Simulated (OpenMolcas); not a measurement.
**[C2H2CuN2O2S2]2− (trans-[Cu(NCS)2(OH)2]2-): a chain of runs**

We compute a series of 9 runs (ROHF/ANO-RCC-MB, CASSCF(9,5)/ANO-RCC-VDZ, CASPT2(9,5)/ANO-RCC-VDZ, PC-NEVPT2(9,5)/ANO-RCC-VDZ, MC-PDFT[tLSDA](9,5)/ANO-RCC-VDZ, SC-NEVPT2(9,5)/ANO-RCC-VDZ) of [C2H2CuN2O2S2]2− (trans-[Cu(NCS)2(OH)2]2-). 

The calculation is run with OpenMolcas 26.06.

1 further run of the same task is left out (it didn't finish).

**1. Starting point**

[C2H2CuN2O2S2]2−: 11 atoms, total charge -2, spin state doublet. SMILES: `[OH][Cu-2]([OH])([N]=C=S)[N]=C=S`. The shape comes from GFN2-xTB, which is rough for such elements, and wasn't checked as a minimum. This is one conformer, not always the lowest.

Bond lengths: Cu1–N2 1.957 Å, N2–C3 1.178 Å, C3–S4 1.583 Å, Cu1–O5 1.849 Å, Cu1–N7 1.957 Å, N7–C8 1.178 Å, C8–S9 1.582 Å, Cu1–O10 1.845 Å, O5–H6 0.961 Å, O10–H11 0.961 Å. Some angles: Cu1–N2–C3 132.1°, N2–Cu1–O5 96.5°, N2–Cu1–N7 144.0°, N2–Cu1–O10 95.4°, O5–Cu1–N7 94.6°, O5–Cu1–O10 140.4°, N7–Cu1–O10 97.5°, N2–C3–S4 174.9°, Cu1–N7–C8 131.5°, N7–C8–S9 174.7°.

**2. The energy at ROHF/ANO-RCC-MB (DKH2) (run 1)**

Input file step1.input:

```
* C2H2CuN2O2S2 Hartree-Fock

&GATEWAY
  Coord
  11
  angstrom
  Cu      -0.023740      -0.112380      -0.097910
  N        1.732660      -0.105990      -0.959990
  C        2.822830       0.010190      -0.528970
  S        4.333990       0.162040      -0.082300
  O       -0.153020       1.717700       0.129380
  H        0.416950       2.147560      -0.514020
  N       -1.938850      -0.367670      -0.409650
  C       -2.884620       0.033050       0.167510
  S       -4.237090       0.494520       0.847220
  O        0.268080      -1.649900       0.879300
  H       -0.337190      -2.329120       0.569450
  Basis = ANO-RCC-MB
  Group = NoSym

&SEWARD

&SCF
  UHF
  Charge = -2
  Spin = 2
  PrOrbitals = 0

&RASSCF
  FileOrb = $Project.UnaOrb
  Spin = 2
  Nactel = 1 0 0
  Inactive = 53
  Ras2 = 1
  OutOrbitals = Canonical
  OrbListing = Nothing
```

Run with:

```sh
export MOLCAS_MEM=1860
pymolcas step1.input > step1.log
```

The program printed:

```text
--- Start Module: gateway ---
[...]
--- Stop Module: gateway /rc=_RC_ALL_IS_WELL_ ---
[...]
      Basis functions           68
[...]
--- Start Module: scf ---
[...]
       Convergence after  30 Iterations
[...]
::    Total SCF energy                              -2785.6663523539
[...]
      Total spin, S                                     0.5034404598
[...]
--- Stop Module: scf /rc=_RC_ALL_IS_WELL_ ---
[...]
--- Start Module: rasscf ---
[...]
      Number of active orbitals                  1
[...]
      Spin quantum number                      0.5
[...]
      Active orbitals                            1
[...]
      Number of CSFs                             1
[...]
      Number of root(s) required                 1
[...]
      Convergence after 12 iterations
[...]
      printout of CI-coefficients larger than  0.05 for root  1
      energy=   -2785.665660
      conf/sym  1     Coeff  Weight
             1  u   1.00000 1.00000
      Natural orbitals and occupation numbers for root  1
      sym 1:   1.000000
      ************************************************************************************************************************
      *                                                    Final results                                                     *
[...]
::    RASSCF root number  1 Total energy:  -2785.66565994
[...]
      Total electronic charge=  107.000000
      Total            charge=   -2.000000
[...]
      Dipole Moment (debye):
      Origin of the operator (angstrom)=   -0.0005    0.0409    0.0515
                   X= -4.2195E-01               Y= -1.3427E+00               Z= -3.7411E+00           Total=  3.9971E+00
      Center of Charge (angstrom)
[...]
--- Stop Module: rasscf /rc=_RC_ALL_IS_WELL_ ---
[...]
```

Run time: 23 s. Hardware: 1 thread of Arm Neoverse V1, shared host; peak memory 0.42 GiB.

**3. The excited states at CASSCF(9,5)/ANO-RCC-VDZ (DKH2, RICD fitting, 5 states averaged) (run 2)**

Input file step2.input:

```
>>> EXPORT MOLCAS_PRINT=2
&gateway
coord
11
angstrom
Cu      -0.023740      -0.112380      -0.097910
N        1.732660      -0.105990      -0.959990
C        2.822830       0.010190      -0.528970
S        4.333990       0.162040      -0.082300
O       -0.153020       1.717700       0.129380
H        0.416950       2.147560      -0.514020
N       -1.938850      -0.367670      -0.409650
C       -2.884620       0.033050       0.167510
S       -4.237090       0.494520       0.847220
O        0.268080      -1.649900       0.879300
H       -0.337190      -2.329120       0.569450
basis = ANO-RCC-MB
group = NoSym
&seward
&rasscf
fileorb = $CurrDir/step1.RasOrb
alter = 4
1 32 50
1 33 51
1 34 52
1 35 53
spin = 2
nactel = 9 0 0
inactive = 49
ras2 = 5
ciroot = 5 5 1
orblisting = Nothing
>>> COPY $Project.RunFile RUNFIL1
>>> COPY $Project.RasOrb INPORB
&gateway
coord
11
angstrom
Cu      -0.023740      -0.112380      -0.097910
N        1.732660      -0.105990      -0.959990
C        2.822830       0.010190      -0.528970
S        4.333990       0.162040      -0.082300
O       -0.153020       1.717700       0.129380
H        0.416950       2.147560      -0.514020
N       -1.938850      -0.367670      -0.409650
C       -2.884620       0.033050       0.167510
S       -4.237090       0.494520       0.847220
O        0.268080      -1.649900       0.879300
H       -0.337190      -2.329120       0.569450
basis = ANO-RCC-VDZ
group = NoSym
ricd
&seward
>>> COPY $Project.RunFile RUNFIL2
&expbas
&rasscf
fileorb = $Project.ExpOrb
spin = 2
nactel = 9 0 0
inactive = 49
ras2 = 5
ciroot = 5 5 1
orblisting = Nothing
orbappear = Compact
```

Run with:

```sh
export MOLCAS_MEM=1860
pymolcas step2.input > step2.log
```

The program printed:

```text
--- Start Module: gateway ---
[...]
      Basis functions           68
[...]
      Number of active orbitals                  5
[...]
      Spin quantum number                      0.5
[...]
      Active orbitals                            5
[...]
      Number of CSFs                             5
[...]
      Number of root(s) required                 5
[...]
      Convergence after 18 iterations
[...]
      Natural orbitals and occupation numbers for root  1
      sym 1:   2.000000   2.000000   2.000000   2.000000   1.000000
      Natural orbitals and occupation numbers for root  2
      sym 1:   2.000000   2.000000   1.000000   2.000000   2.000000
      Natural orbitals and occupation numbers for root  3
      sym 1:   2.000000   2.000000   1.000000   2.000000   2.000000
[...]
::    RASSCF root number  1 Total energy:  -2785.66466205
::    RASSCF root number  2 Total energy:  -2785.62534605
[...]
      Basis functions          111
[...]
--- Start Module: expbas ---
[...]
      Convergence after 17 iterations
[...]
      Natural orbitals and occupation numbers for root  2
      sym 1:   2.000000   2.000000   1.000000   2.000000   2.000000
      Natural orbitals and occupation numbers for root  3
      sym 1:   1.000000   2.000000   2.000000   2.000000   2.000000
      Natural orbitals and occupation numbers for root  4
      sym 1:   2.000000   1.000000   2.000000   2.000000   2.000000
      Natural orbitals and occupation numbers for root  5
      sym 1:   2.000000   2.000000   2.000000   1.000000   2.000000
[...]
::    RASSCF root number  2 Total energy:  -2786.03228963
::    RASSCF root number  3 Total energy:  -2786.02889299
::    RASSCF root number  4 Total energy:  -2786.02138056
::    RASSCF root number  5 Total energy:  -2786.01572357
[...]
      Total electronic charge=  107.000000
      Total            charge=   -2.000000
[...]
```

Wall time 39 s (1 thread of Arm Neoverse V1, shared host); peak memory 0.42 GiB.

The roots found:

```tsv
excited state	energy (eV)
1	0.920
2	1.013
3	1.217
4	1.371
```

Runs 3 to 6 aren't shown in full; the table further down has their settings and results.

**4. The energy at CASPT2(9,5)/ANO-RCC-VDZ (DKH2, RICD fitting, ipea shift 0.25 Eh, pt2 variant SS) (run 7)**

Input file step7.inp:

```
>>> EXPORT MOLCAS_PRINT=2
&GATEWAY
Coord
11
angstrom
Cu      -0.023740      -0.112380      -0.097910
N        1.732660      -0.105990      -0.959990
C        2.822830       0.010190      -0.528970
S        4.333990       0.162040      -0.082300
O       -0.153020       1.717700       0.129380
H        0.416950       2.147560      -0.514020
N       -1.938850      -0.367670      -0.409650
C       -2.884620       0.033050       0.167510
S       -4.237090       0.494520       0.847220
O        0.268080      -1.649900       0.879300
H       -0.337190      -2.329120       0.569450
Basis=ANO-RCC-VDZ
Group=NoSym
RICD
&SEWARD
&RASSCF
FileOrb=$CurrDir/step2.RasOrb
Spin=2
Nactel=9 0 0
Inactive=49
Ras2=5
OrbListing=Nothing
OrbAppear=Compact
&CASPT2
Imaginary=0.2
```

Run with:

```sh
export MOLCAS_MEM=1860
pymolcas step7.inp > step7.log
```

The program printed:

```text
--- Start Module: gateway ---
[...]
--- Stop Module: gateway /rc=_RC_ALL_IS_WELL_ ---
[...]
      Basis functions          111
[...]
--- Start Module: rasscf ---
[...]
      Number of active orbitals                  5
[...]
      Spin quantum number                      0.5
[...]
      Active orbitals                            5
[...]
      Number of CSFs                             5
[...]
      Number of root(s) required                 1
[...]
      Convergence after 14 iterations
[...]
      printout of CI-coefficients larger than  0.05 for root  1
      energy=   -2786.067971
      conf/sym  11111     Coeff  Weight
             1  2222u   1.00000 1.00000
      Natural orbitals and occupation numbers for root  1
      sym 1:   2.000000   2.000000   2.000000   2.000000   1.000000
      ************************************************************************************************************************
      *                                                    Final results                                                     *
[...]
::    RASSCF root number  1 Total energy:  -2786.06797119
[...]
      Total electronic charge=  107.000000
      Total            charge=   -2.000000
[...]
      Dipole Moment (debye):
      Origin of the operator (angstrom)=   -0.0005    0.0409    0.0515
                   X= -4.2701E-01               Y= -1.3547E+00               Z= -4.3079E+00           Total=  4.5360E+00
      Center of Charge (angstrom)
[...]
--- Stop Module: rasscf /rc=_RC_ALL_IS_WELL_ ---
[...]
--- Start Module: caspt2 ---
[...]
      E2 (Variational):          -1.1888019659
      Total energy:           -2787.2567731602
[...]
      Reference weight:           0.70704
[...]
::    CASPT2 Root  1     Total energy:  -2787.25677316
[...]
--- Stop Module: caspt2 /rc=_RC_ALL_IS_WELL_ ---
[...]
```

Run time: 18 s. Hardware: 1 thread of Arm Neoverse V1, shared host; peak memory 0.16 GiB.

Run 8 isn't shown in full; the table further down has it.

**5. The excited states at CASPT2(9,5)/ANO-RCC-VDZ (DKH2, RICD fitting, ipea shift 0.25 Eh, pt2 variant MS, 5 states averaged) (run 9)**

Input file step9.inp:

```
>>> EXPORT MOLCAS_PRINT=2

&GATEWAY
  Coord
  11
  angstrom
  Cu      -0.023740      -0.112380      -0.097910
  N        1.732660      -0.105990      -0.959990
  C        2.822830       0.010190      -0.528970
  S        4.333990       0.162040      -0.082300
  O       -0.153020       1.717700       0.129380
  H        0.416950       2.147560      -0.514020
  N       -1.938850      -0.367670      -0.409650
  C       -2.884620       0.033050       0.167510
  S       -4.237090       0.494520       0.847220
  O        0.268080      -1.649900       0.879300
  H       -0.337190      -2.329120       0.569450
  Basis=ANO-RCC-VDZ
  Group=NoSym
  RICD

&SEWARD

&RASSCF
  FileOrb=$CurrDir/step2.RasOrb
  Spin=2
  Nactel=9 0 0
  Inactive=49
  Ras2=5
  CIRoot=5 5 1
  LevShft=1
  OrbListing=Nothing
  OrbAppear=Compact

&CASPT2
  Multistate=all
  IPEA=0.25
  Imaginary=0.2
```

Run with:

```sh
export MOLCAS_MEM=1860
pymolcas step9.inp > step9.log
```

The program printed:

```text
--- Start Module: gateway ---
[...]
--- Stop Module: gateway /rc=_RC_ALL_IS_WELL_ ---
[...]
      Basis functions          111
[...]
--- Start Module: rasscf ---
[...]
      Number of active orbitals                  5
[...]
      Spin quantum number                      0.5
[...]
      Active orbitals                            5
[...]
      Number of CSFs                             5
[...]
      Number of root(s) required                 5
[...]
      Convergence after  4 iterations
[...]
      Natural orbitals and occupation numbers for root  1
      sym 1:   2.000000   2.000000   1.000000   2.000000   2.000000
      Natural orbitals and occupation numbers for root  2
      sym 1:   2.000000   2.000000   2.000000   2.000000   1.000000
      Natural orbitals and occupation numbers for root  3
      sym 1:   1.000000   2.000000   2.000000   2.000000   2.000000
      Natural orbitals and occupation numbers for root  4
      sym 1:   2.000000   1.000000   2.000000   2.000000   2.000000
      Natural orbitals and occupation numbers for root  5
      sym 1:   2.000000   1.000000   2.000000   2.000000   2.000000
      ************************************************************************************************************************
      *                                                    Final results                                                     *
[...]
::    RASSCF root number  1 Total energy:  -2786.06611571
::    RASSCF root number  2 Total energy:  -2786.03228968
[...]
      Total electronic charge=  107.000000
      Total            charge=   -2.000000
[...]
--- Start Module: caspt2 ---
[...]
::    MS-CASPT2 Root  2     Total energy:  -2787.21097483
::    MS-CASPT2 Root  3     Total energy:  -2787.20490554
::    MS-CASPT2 Root  4     Total energy:  -2787.19611099
::    MS-CASPT2 Root  5     Total energy:  -2787.18798622
[...]
```

Run time: 29 s. Hardware: 1 thread of Arm Neoverse V1, shared host; peak memory 0.16 GiB.

The roots found:

```tsv
excited state	energy (eV)
1	1.242
2	1.407
3	1.646
4	1.867
```

**6. Overview of the runs**

```tsv
run	level	integral approximation	task	energy (Eh)	wall time
1	ROHF/ANO-RCC-MB (DKH2)	none	energy	-2785.665660	23 s
2	CASSCF(9,5)/ANO-RCC-VDZ (DKH2, RICD fitting, 5 states averaged)	RICD	excited	-2786.066116	39 s
3	CASSCF(9,5)/ANO-RCC-VDZ (DKH2, RICD fitting, multiplet size 2, 5 states averaged)	RICD	magnetism	-2786.066116	13 s
4	CASPT2(9,5)/ANO-RCC-VDZ (DKH2, RICD fitting, ipea shift 0.25 Eh, multiplet size 2, pt2 variant XMS, 5 states averaged)	RICD	magnetism	-2787.263338	27 s
5	PC-NEVPT2(9,5)/ANO-RCC-VDZ (DKH2, RICD fitting, pt2 variant QD-PC-NEVPT2, 5 states averaged)	RICD	excited	-2787.219566	20 s
6	MC-PDFT[tLSDA](9,5)/ANO-RCC-VDZ (DKH2, RICD fitting, 5 states averaged)	RICD	excited	-2784.743190	18 s
7	CASPT2(9,5)/ANO-RCC-VDZ (DKH2, RICD fitting, ipea shift 0.25 Eh, pt2 variant SS)	RICD	energy	-2787.256773	18 s
8	SC-NEVPT2(9,5)/ANO-RCC-VDZ (DKH2, RICD fitting, pt2 variant SC-NEVPT2)	RICD	energy	-2787.219552	16 s
9	CASPT2(9,5)/ANO-RCC-VDZ (DKH2, RICD fitting, ipea shift 0.25 Eh, pt2 variant MS, 5 states averaged)	RICD	excited	-2787.256601	29 s
```

**7. What came out**

```
                                                                         quantity           value
                  run 9, CASPT2(9,5)/ANO-RCC-VDZ: energy of the lowest of 5 roots  -2787.25660 Eh
run 9, CASPT2(9,5)/ANO-RCC-VDZ: lowest excitation energy within this active space         1.24 eV
```

What this shows: In run 1 the basis is minimal, so the values are rough. All runs together took 3.4 min, the longest 39 s.

A small anion of this charge may not be bound in the gas phase; the finite basis can hold electrons that would leave.
